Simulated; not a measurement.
**C2H7N3O2: molecular dynamics**

Aim: follow the molecule's vibrations and see whether its bonds hold. The start is relaxed first. Runs: 500 steps of 0.5 fs under a Langevin thermostat at 1000 K. SMILES of the start: NC1NC(O)(O)N1.

Method: RKS revPBE/STO-3G.

### Step 1. The structure to begin with

Bond lengths: N1–C2 1.389 Å, C2–N3 1.445 Å, N3–C4 1.461 Å, C4–O5 1.446 Å, C4–O6 1.340 Å, C2–N7 1.443 Å, C4–N7 1.417 Å, N1–H8 1.019 Å, N1–H9 1.051 Å, C2–H10 1.098 Å, N3–H11 1.036 Å, O5–H12 0.934 Å, O6–H13 0.979 Å, N7–H14 0.981 Å. Angles (14 of 23 angles, heavy atoms first): N1–C2–N3 108.5°, N1–C2–N7 112.8°, N3–C2–N7 86.2°, C2–N3–C4 86.8°, N3–C4–O5 106.9°, N3–C4–O6 118.1°, N3–C4–N7 86.6°, O5–C4–O6 114.6°, O5–C4–N7 110.8°, O6–C4–N7 116.6°, C2–N7–C4 88.5°, N1–C2–H10 115.6°, N3–C2–H10 116.7°, N7–C2–H10 113.6°.

Structure file:

```xyz
14

N    -0.3041   -0.3566   -2.1018
C     0.4220   -0.2587   -0.9222
N    -0.2744   -0.9953    0.1070
C     0.0404    0.1165    1.0003
O    -1.1568    0.3965    1.7610
O     1.1602    0.0402    1.7320
N     0.0969    0.9239   -0.1625
H    -1.3009   -0.3746   -1.8902
H    -0.2674    0.5614   -2.6130
H     1.5014   -0.4394   -1.0138
H     0.2945   -1.7942    0.4418
H    -1.8278    0.4049    1.1110
H     0.7748    0.1801    2.6208
H     0.8282    1.5660   -0.0417
```

### Step 2. Relaxing the start

File input.yaml:

```yaml
crystal:
  periodic: [false, false, false]
  atoms:
    - { symbol: "N", position_ang: [-0.3041, -0.3566, -2.1018] }
    - { symbol: C, position_ang: [0.422, -0.2587, -0.9222] }
    - { symbol: "N", position_ang: [-0.2744, -0.9953, 0.107] }
    - { symbol: C, position_ang: [0.0404, 0.1165, 1.0003] }
    - { symbol: O, position_ang: [-1.1568, 0.3965, 1.761] }
    - { symbol: O, position_ang: [1.1602, 0.0402, 1.732] }
    - { symbol: "N", position_ang: [0.0969, 0.9239, -0.1625] }
    - { symbol: H, position_ang: [-1.3009, -0.3746, -1.8902] }
    - { symbol: H, position_ang: [-0.2674, 0.5614, -2.613] }
    - { symbol: H, position_ang: [1.5014, -0.4394, -1.0138] }
    - { symbol: H, position_ang: [0.2945, -1.7942, 0.4418] }
    - { symbol: H, position_ang: [-1.8278, 0.4049, 1.111] }
    - { symbol: H, position_ang: [0.7748, 0.1801, 2.6208] }
    - { symbol: H, position_ang: [0.8282, 1.566, -0.0417] }
basis:
  gaussian: { orbitals: STO-3G }
hamiltonian:
  xc: revpbe
relax:
  f_tol: 0.02
  max_steps: 40
scf:
  lower_state_search: "off"
```

Command:

```
dft run input.yaml --threads 1 --pin off --max-ram 2048MiB --backend cpu --events-out ev --progress --plain --runs-dir out
```

Log, shortened:

```text
Warning: RAYON_NUM_THREADS=1 ignored (pool sized by the plan → 1); use --threads N
[...]
Functional definition: revPBE
[...]
668 factors; integrals over basis functions are off by at most 1.5e-5 eV
[...]
mean field -10603.67654929 eV, -389.6779257564 hartree, gradient 3.9e-6 eV, S^2 0.000000; 0 other end points of the search recorded, 0 dependent functions left out
[...]
reference -10603.67658245 eV, -389.6779269750 hartree; 28, 28 occupied and 14, 14 virtual orbitals, 668 factors
relax step   1: F+E_penalty+E_count = -10603.67654929 eV  Δ(F+E_penalty+E_count) = +0.000e0 eV  max|allowed force component| = 6.939e0 eV/Å  Δτ_max = 0.0000 Å  (15 SCF iters, accepted)
[...]
relax step   4: F+E_penalty+E_count = -10606.55026397 eV  Δ(F+E_penalty+E_count) = -2.910e-3 eV  max|allowed force component| = 1.168e0 eV/Å  Δτ_max = 0.2000 Å  (17 SCF iters, accepted)
[...]
relax step   7: F+E_penalty+E_count = -10606.61760914 eV  Δ(F+E_penalty+E_count) = -5.977e-4 eV  max|allowed force component| = 1.933e-1 eV/Å  Δτ_max = 0.0433 Å  (18 SCF iters, accepted)
[...]
relax step  10: F+E_penalty+E_count = -10606.62049542 eV  Δ(F+E_penalty+E_count) = -1.827e-4 eV  max|allowed force component| = 1.825e-2 eV/Å  Δτ_max = 0.0127 Å  (18 SCF iters, accepted)
[...]
relax step  12: F+E_penalty+E_count = -10606.62047863 eV  Δ(F+E_penalty+E_count) = +1.598e-4 eV  max|allowed force component| = 5.872e-2 eV/Å  Δτ_max = 0.0078 Å  (15 SCF iters, rejected (line search))
[...]
Total energy: -10606.62073772 eV, -389.7861226855 hartree
Atom 0 at    -0.393702    -0.448486    -2.300881 Å, force    -0.001269     0.000862    -0.000773 eV/Å
Atom 1 at     0.344481    -0.248946    -0.998509 Å, force    -0.000252    -0.002135     0.001739 eV/Å
Atom 2 at    -0.288884    -1.079727     0.147031 Å, force    -0.001778     0.002888     0.001967 eV/Å
Atom 3 at    -0.049887     0.169909     1.087101 Å, force    -0.000071    -0.001746    -0.002339 eV/Å
Atom 4 at    -1.141722     0.437700     2.003476 Å, force     0.001499     0.000682     0.002567 eV/Å
Atom 5 at     1.165943     0.178516     1.893113 Å, force    -0.001429    -0.000077    -0.006566 eV/Å
Atom 6 at     0.070355     1.075809    -0.197509 Å, force     0.000874    -0.001655     0.003078 eV/Å
Atom 7 at    -1.379746    -0.083871    -2.087209 Å, force    -0.000256    -0.000659    -0.000080 eV/Å
Atom 8 at    -0.009170     0.328523    -2.935285 Å, force     0.001256    -0.000001    -0.000034 eV/Å
Atom 9 at     1.434585    -0.443064    -1.192758 Å, force    -0.000203     0.000009     0.000164 eV/Å
Atom 10 at     0.430643    -1.829298     0.434650 Å, force     0.002271     0.000195    -0.001188 eV/Å
Atom 11 at    -1.963229     0.192093     1.421309 Å, force     0.000805    -0.000554    -0.001767 eV/Å
Atom 12 at     0.748998     0.139136     2.845268 Å, force    -0.002254     0.000533     0.003653 eV/Å
Atom 13 at     1.018335     1.582405    -0.091098 Å, force     0.000809     0.001659    -0.000423 eV/Å
Dipole moment:     0.171781     0.126087     0.157173 e Å
Checks for a lower state left out: stability, starts, cluster_reference, orbital_swaps, neighbouring_geometries, increment
```

Wall time 35 s (1 thread of an Arm CPU, shared host); peak memory 0.12 GiB.

Step by step:

| step | energy from step 1 (eV) | largest force component (eV/Å) |
| --- | --- | --- |
| 1 | 0.0000 | 6.9387 |
| 2 | -2.5430 | 1.8467 |
| 3 | -2.8708 | 0.7299 |
| 4 | -2.8737 | 1.1676 |
| 5x | -2.8607 | 1.4528 |
| 6 | -2.9405 | 0.1767 |
| 7 | -2.9411 | 0.1933 |
| 8 | -2.9421 | 0.1138 |
| 9 | -2.9438 | 0.0285 |
| 10 | -2.9439 | 0.0182 |
| 11 | -2.9441 | 0.0501 |
| 12x | -2.9439 | 0.0587 |
| 13 | -2.9442 | 0.0066 |

Step 1 is the start. 2 steps were tried and not accepted (marked x).

After: Bond lengths: N1–C2 1.510 Å, C2–N3 1.550 Å, N3–C4 1.582 Å, C4–O5 1.450 Å, C4–O6 1.459 Å, C2–N7 1.572 Å, C4–N7 1.576 Å, N1–H8 1.073 Å, N1–H9 1.074 Å, C2–H10 1.124 Å, N3–H11 1.078 Å, O5–H12 1.036 Å, O6–H13 1.040 Å, N7–H14 1.080 Å. Angles (14 of 23 angles, heavy atoms first): N1–C2–N3 111.5°, N1–C2–N7 117.7°, N3–C2–N7 90.2°, C2–N3–C4 87.4°, N3–C4–O5 114.1°, N3–C4–O6 117.3°, N3–C4–N7 88.9°, O5–C4–O6 106.1°, O5–C4–N7 117.8°, O6–C4–N7 112.5°, C2–N7–C4 86.8°, N1–C2–H10 107.6°, N3–C2–H10 115.5°, N7–C2–H10 113.7°.

### Step 3. Dynamics

500 steps of 0.5 fs under a Langevin thermostat at 1000 K, from the relaxed start.

File input.yaml:

```yaml
crystal:
  periodic: [false, false, false]
  atoms:
    - { symbol: "N", position_ang: [-0.393702, -0.448486, -2.300881] }
    - { symbol: C, position_ang: [0.344481, -0.248946, -0.998509] }
    - { symbol: "N", position_ang: [-0.288884, -1.079727, 0.147031] }
    - { symbol: C, position_ang: [-0.049887, 0.169909, 1.087101] }
    - { symbol: O, position_ang: [-1.141722, 0.4377, 2.003476] }
    - { symbol: O, position_ang: [1.165943, 0.178516, 1.893113] }
    - { symbol: "N", position_ang: [0.070355, 1.075809, -0.197509] }
    - { symbol: H, position_ang: [-1.379746, -0.083871, -2.087209] }
    - { symbol: H, position_ang: [-0.00917, 0.328523, -2.935285] }
    - { symbol: H, position_ang: [1.434585, -0.443064, -1.192758] }
    - { symbol: H, position_ang: [0.430643, -1.829298, 0.43465] }
    - { symbol: H, position_ang: [-1.963229, 0.192093, 1.421309] }
    - { symbol: H, position_ang: [0.748998, 0.139136, 2.845268] }
    - { symbol: H, position_ang: [1.018335, 1.582405, -0.091098] }
basis:
  gaussian: { orbitals: STO-3G }
hamiltonian:
  xc: revpbe
md:
  timestep: 0.5
  n_steps: 500
  ensemble: nvt_langevin
  temperature: 1000.0
  initial_velocities: maxwell_boltzmann
  seed: 23360
  friction: 0.05
scf:
  lower_state_search: "off"
```

Command:

```
dft run input.yaml --threads 1 --pin off --max-ram 2048MiB --backend cpu --events-out ev --progress --plain --runs-dir out
```

Log, shortened:

```text
Warning: RAYON_NUM_THREADS=1 ignored (pool sized by the plan → 1); use --threads N
[...]
[... 1 set-up line as earlier in the session ...]
[...]
663 factors; integrals over basis functions are off by at most 1.3e-5 eV
[...]
mean field -10606.62072867 eV, -389.7861223528 hartree, gradient 4.9e-6 eV, S^2 0.000000; 0 other end points of the search recorded, 0 dependent functions left out
[...]
reference -10606.62076227 eV, -389.7861235875 hartree; 28, 28 occupied and 14, 14 virtual orbitals, 663 factors
md step     0: t =     0.00 fs  T =   928.6 K  F+E_penalty+E_count = -10606.62072867 eV  E_kin = 1.680380 eV  (16 SCF iters)
[...]
md step    24: t =    12.00 fs  T =   791.2 K  F+E_penalty+E_count = -10605.66109981 eV  E_kin = 1.431796 eV  (19 SCF iters)
[...]
md step    48: t =    24.00 fs  T =   809.7 K  F+E_penalty+E_count = -10605.49013733 eV  E_kin = 1.465179 eV  (20 SCF iters)
[...]
md step    72: t =    36.00 fs  T =   772.2 K  F+E_penalty+E_count = -10605.35044793 eV  E_kin = 1.397388 eV  (20 SCF iters)
[...]
md step    96: t =    48.00 fs  T =  1146.2 K  F+E_penalty+E_count = -10604.88100878 eV  E_kin = 2.074208 eV  (21 SCF iters)
md step    97: t =    48.50 fs  T =  1097.3 K  F+E_penalty+E_count = -10604.90573781 eV  E_kin = 1.985743 eV  (21 SCF iters)
```

### Step 4. More of the same log: dynamics from the start

Output, continued, shortened:

```text
md step    98: t =    49.00 fs  T =  1121.5 K  F+E_penalty+E_count = -10604.98099486 eV  E_kin = 2.029525 eV  (21 SCF iters)
[...]
md step   131: t =    65.50 fs  T =   762.2 K  F+E_penalty+E_count = -10604.58133081 eV  E_kin = 1.379248 eV  (20 SCF iters)
[...]
md step   164: t =    82.00 fs  T =   883.0 K  F+E_penalty+E_count = -10605.26172353 eV  E_kin = 1.597933 eV  (20 SCF iters)
[...]
md step   197: t =    98.50 fs  T =  1192.1 K  F+E_penalty+E_count = -10605.45109917 eV  E_kin = 2.157190 eV  (20 SCF iters)
[...]
md step   228: t =   114.00 fs  T =  1070.9 K  F+E_penalty+E_count = -10604.56465272 eV  E_kin = 1.937927 eV  (20 SCF iters)
md step   229: t =   114.50 fs  T =  1086.2 K  F+E_penalty+E_count = -10604.64671582 eV  E_kin = 1.965617 eV  (20 SCF iters)
```

### Step 5. The log goes on: dynamics from the start

The log, continued, shortened:

```text
md step   230: t =   115.00 fs  T =  1118.7 K  F+E_penalty+E_count = -10604.64694915 eV  E_kin = 2.024432 eV  (19 SCF iters)
[...]
md step   256: t =   128.00 fs  T =  1454.8 K  F+E_penalty+E_count = -10604.77641497 eV  E_kin = 2.632645 eV  (20 SCF iters)
[...]
md step   282: t =   141.00 fs  T =   806.4 K  F+E_penalty+E_count = -10604.32828531 eV  E_kin = 1.459279 eV  (20 SCF iters)
[...]
md step   308: t =   154.00 fs  T =   852.3 K  F+E_penalty+E_count = -10605.16124205 eV  E_kin = 1.542316 eV  (20 SCF iters)
[...]
md step   499: t =   249.50 fs  T =  1215.7 K  F+E_penalty+E_count = -10605.12590651 eV  E_kin = 2.199964 eV  (20 SCF iters)
[...]
md step   500: t =   250.00 fs  T =  1111.3 K  F+E_penalty+E_count = -10605.16292004 eV  E_kin = 2.011113 eV  (20 SCF iters)
Total energy: -10605.16295314 eV, -389.7325500903 hartree
[...]
Atom 6 at    -0.151188     1.011819     0.116049 Å, force    -0.475096     0.800395    -0.668527 eV/Å
Atom 7 at    -1.800083    -0.719138    -1.656194 Å, force     2.254414    -0.397290     0.803145 eV/Å
Atom 8 at    -0.365316    -0.385009    -2.444659 Å, force     0.022193     0.140794    -1.172928 eV/Å
Atom 9 at     1.162231    -0.362333    -0.913054 Å, force     0.381236    -0.744838    -0.085740 eV/Å
Atom 10 at     0.442119    -1.867641     1.046933 Å, force     0.770195    -0.094674     0.374984 eV/Å
Atom 11 at    -1.920676     1.293963     1.908363 Å, force     1.205425    -2.205734     1.030623 eV/Å
Atom 12 at     1.678987    -0.176111     2.309150 Å, force    -2.023753     1.215995    -0.524443 eV/Å
Atom 13 at     0.762165     1.704775     0.001377 Å, force    -1.647387    -2.013762     0.767831 eV/Å
Dipole moment:     0.476311     0.249960    -0.258966 e Å
Checks for a lower state left out: stability, starts, cluster_reference, orbital_swaps, neighbouring_geometries, increment
```

Wall time 27 min (1 thread of an Arm CPU, shared host); peak memory 0.09 GiB.

### Step 6. Frames and traces

The trajectory, every 20 steps (energies from step 0):

| time (fs) | T (K) | potential energy change (meV/atom) |
| --- | --- | --- |
| 0.0 | 929 | 0.0 |
| 10.0 | 665 | 65.1 |
| 20.0 | 708 | 60.9 |
| 30.0 | 705 | 107.2 |
| 40.0 | 1041 | 116.0 |
| 50.0 | 1322 | 116.3 |
| 60.0 | 1629 | 104.4 |
| 70.0 | 863 | 106.7 |
| 80.0 | 1131 | 76.3 |
| 90.0 | 1019 | 129.4 |
| 100.0 | 1181 | 84.2 |
| 110.0 | 936 | 157.0 |
| 120.0 | 796 | 148.1 |
| 130.0 | 1209 | 144.0 |
| 140.0 | 809 | 166.5 |
| 150.0 | 743 | 105.1 |
| 160.0 | 885 | 121.5 |
| 170.0 | 929 | 151.9 |
| 180.0 | 1070 | 174.1 |
| 190.0 | 827 | 130.1 |
| 200.0 | 1113 | 99.7 |
| 210.0 | 1197 | 114.9 |
| 220.0 | 826 | 115.6 |
| 230.0 | 829 | 116.5 |
| 240.0 | 814 | 149.8 |
| 250.0 | 1111 | 104.1 |

time (fs), T (K) and a bar:
```
      0.0        929 #############
     11.0        679 #
     21.5        862 #########
     32.5        805 #######
     43.5        884 ##########
     54.5        838 ########
     65.0        690 #
     76.0        889 ###########
     87.0        795 ######
     98.0       1178 #########################
    108.5        977 ###############
    119.5        985 ###############
    130.5       1292 ##############################
    141.5        894 ###########
    152.0        668 
    163.0        914 ############
    174.0       1124 ######################
    185.0       1166 ########################
    195.5        867 ##########
    206.5        912 ############
    217.5        736 ###
    228.5        725 ###
    239.0        814 #######
    250.0       1111 #####################
```

### Step 7. Snapshots as a file

Positions (Å) and forces (eV/Å):

```xyz
14
time_fs=35.5 T=767 dE=1.3452
N    -0.598   -0.148   -2.245    1.144    0.051   -0.881
C     0.264   -0.221   -0.987   -0.899    0.069   -0.480
N    -0.341   -1.100    0.181    1.672   -1.913   -1.273
C    -0.046    0.155    1.164    0.332    0.959    0.260
O    -1.327    0.519    1.931    2.093   -3.092   -1.844
O     1.218    0.108    2.004   -2.280   -0.571    0.166
N     0.118    1.100   -0.158    1.925   -0.673    2.071
H    -1.357    0.553   -1.984   -0.318    0.169    0.263
H     0.040    0.494   -2.886   -0.779   -0.718    0.588
H     1.307   -0.497   -1.344   -0.349    0.070    0.496
H     0.414   -2.034    0.153   -1.891    2.787    1.229
H    -1.688   -0.410    1.518   -1.219    1.174    0.942
H     0.803   -0.453    2.829    0.747    0.860   -0.914
H     1.171    1.300    0.072   -0.178    0.828   -0.623
14
time_fs=71.5 T=983 dE=1.4841
N    -0.592   -0.237   -2.199   -2.801    1.044    0.048
C     0.116   -0.313   -0.848   -0.701    3.505   -0.802
N    -0.518   -0.975    0.244   -1.668    0.838    1.620
C    -0.289    0.132    1.279    3.140    0.197   -2.952
O    -1.395    0.176    2.127   -2.857   -0.216   -0.772
O     0.973    0.297    2.050   -1.201   -0.668    0.154
N     0.075    1.059   -0.034   -0.962    0.554    0.560
H    -1.303    0.641   -2.177    0.685   -1.793    0.750
H     0.142    0.279   -2.728    1.345    0.335   -1.107
H     1.083   -0.502   -1.223    3.152   -1.399    0.093
H    -0.363   -1.936    0.519    0.774   -2.471    0.172
H    -2.089   -0.250    1.377    1.122    0.886    1.953
H     0.513    0.355    2.971    0.369   -0.085    0.916
H     1.081    1.393    0.277   -0.398   -0.726   -0.633
14
time_fs=107.0 T=1048 dE=1.8169
N    -0.771   -0.334   -2.079    0.382   -0.045   -0.322
C     0.164   -0.260   -0.883    1.289    1.679   -1.419
N    -0.343   -1.056    0.268   -0.265    0.537    1.067
C    -0.084    0.188    1.295    1.092   -1.845   -2.533
O    -1.268    0.375    1.962   -2.349    1.443    2.735
O     0.928    0.132    2.341   -0.809   -0.582    1.287
N     0.089    1.075   -0.017   -1.362   -0.476    0.025
H    -1.696   -0.138   -1.670   -2.589   -1.188    1.512
H    -0.691    0.690   -2.230    1.036    1.996   -2.151
H     1.157   -0.129   -1.532   -0.610   -1.511    2.076
H     0.192   -1.910    0.514    1.163   -1.300    0.162
H    -1.905   -0.307    1.576   -0.564   -0.642   -0.885
H     0.230   -0.174    3.166    1.621    0.956   -1.970
H     1.090    1.335   -0.045    1.965    0.978    0.417
14
time_fs=143.0 T=1105 dE=1.7748
N    -0.754   -0.403   -1.964    0.799    0.880   -1.131
C     0.141   -0.143   -0.770   -0.139   -1.141   -1.452
N    -0.262   -1.048    0.407   -0.017    0.848    1.308
C    -0.199    0.260    1.461    4.566   -1.923   -2.152
O    -1.424    0.346    2.128   -1.535   -0.139   -0.533
O     1.077    0.060    2.323   -1.689   -1.169   -3.029
N     0.004    1.171    0.019    1.565    1.323    0.900
H    -1.777   -0.620   -1.721    0.093    1.270    0.172
H    -0.588    0.555   -2.526   -1.520   -1.813    0.779
H     1.087   -0.183   -1.414    0.459   -0.232    1.701
H     0.538   -1.722    0.690    0.081    0.276   -0.206
H    -1.995   -0.097    1.326    0.391    0.584    1.373
H     1.063    0.687    3.108   -0.910    1.503    1.201
H     1.110    1.488   -0.054   -2.145   -0.267    1.070
14
time_fs=178.5 T=1058 dE=2.4735
N    -0.850   -0.689   -1.850    1.242   -1.943    5.195
C     0.145   -0.332   -0.627   -2.234   -0.513    0.405
N    -0.079   -1.188    0.672    0.545    1.629    0.099
C    -0.141    0.361    1.490   -1.279   -4.579   -1.451
O    -1.290    0.507    2.296   -3.781    0.122   -1.772
O     0.870    0.187    2.457    3.004    2.894    0.335
N     0.121    1.138    0.142   -0.478   -0.155    0.403
H    -1.845   -0.548   -1.418    0.789    1.145   -1.246
H    -0.448    0.044   -2.432   -0.959    2.501   -2.158
H     1.071   -0.588   -1.057    2.806   -0.044   -1.258
H     1.020   -1.376    0.895   -1.679    0.006   -0.025
H    -2.127    0.321    1.569    2.122    0.611    1.868
H     1.466    1.018    2.111    0.112   -1.241    1.374
H     1.132    1.465    0.484   -0.210   -0.432   -1.769
14
time_fs=214.5 T=965 dE=1.6500
N    -0.720   -0.659   -1.632    2.369    1.517   -2.077
C     0.286   -0.408   -0.510    0.754   -0.292    0.253
N    -0.168   -1.384    0.636   -0.159    2.231    1.946
C    -0.175    0.080    1.555   -2.087    2.101   -0.462
O    -1.401    0.505    2.264    1.068   -2.656    2.909
O     0.862    0.355    2.537    1.600   -0.081    0.334
N    -0.165    0.864    0.275   -0.043   -1.680   -1.819
H    -1.452   -0.061   -1.187   -1.975    0.313    0.672
H    -0.335    0.193   -2.258   -0.620   -1.412   -0.154
H     1.388   -0.451   -0.869   -1.137   -0.043    0.321
H     0.711   -1.784    1.117    0.695   -0.341   -0.469
H    -1.918    1.125    1.680   -0.314    0.802   -2.155
H     1.646    0.854    1.999   -1.110   -0.937    0.274
H     0.456    1.706    0.171    0.960    0.478    0.425
14
time_fs=250.0 T=1111 dE=1.4578
N    -0.703   -1.032   -1.676   -1.382    1.070   -0.167
C     0.112   -0.410   -0.535   -0.281    0.005   -0.022
N    -0.256   -1.140    0.741   -1.159    1.565   -0.267
C    -0.241    0.255    1.487    1.388   -1.232    0.981
O    -1.388    0.437    2.395   -1.544    2.658   -1.981
O     0.816    0.498    2.455    2.491   -0.768    0.930
N    -0.151    1.012    0.116   -0.475    0.800   -0.668
H    -1.800   -0.719   -1.656    2.254   -0.397    0.803
H    -0.365   -0.385   -2.445    0.022    0.141   -1.173
H     1.162   -0.362   -0.913    0.381   -0.745   -0.086
H     0.442   -1.868    1.047    0.770   -0.095    0.375
H    -1.921    1.294    1.908    1.205   -2.206    1.031
H     1.679   -0.176    2.309   -2.024    1.216   -0.524
H     0.762    1.705    0.001   -1.647   -2.014    0.768
```

### Step 8. What came out

| quantity | value |
| --- | --- |
| relaxation of the start | 10 moves, 2.944 eV lower |
| length | 500 steps of 0.5 fs |
| temperature, first and last step | 929 and 1111 K |
| temperature, second half | mean 999 K, from 658 to 1654 K |
| potential energy, second half | +124 meV/atom from the start |
| bonds formed or broken | 0 |

What this shows: Against a set 1000 K the second half averages 999 K with a spread of 190 K. The bonds all hold. Averages from a run of 250 fs with 14 atoms are rough. The nuclei move classically, without zero-point motion, which matters most for hydrogen. The basis is very small, so the numbers are rough.
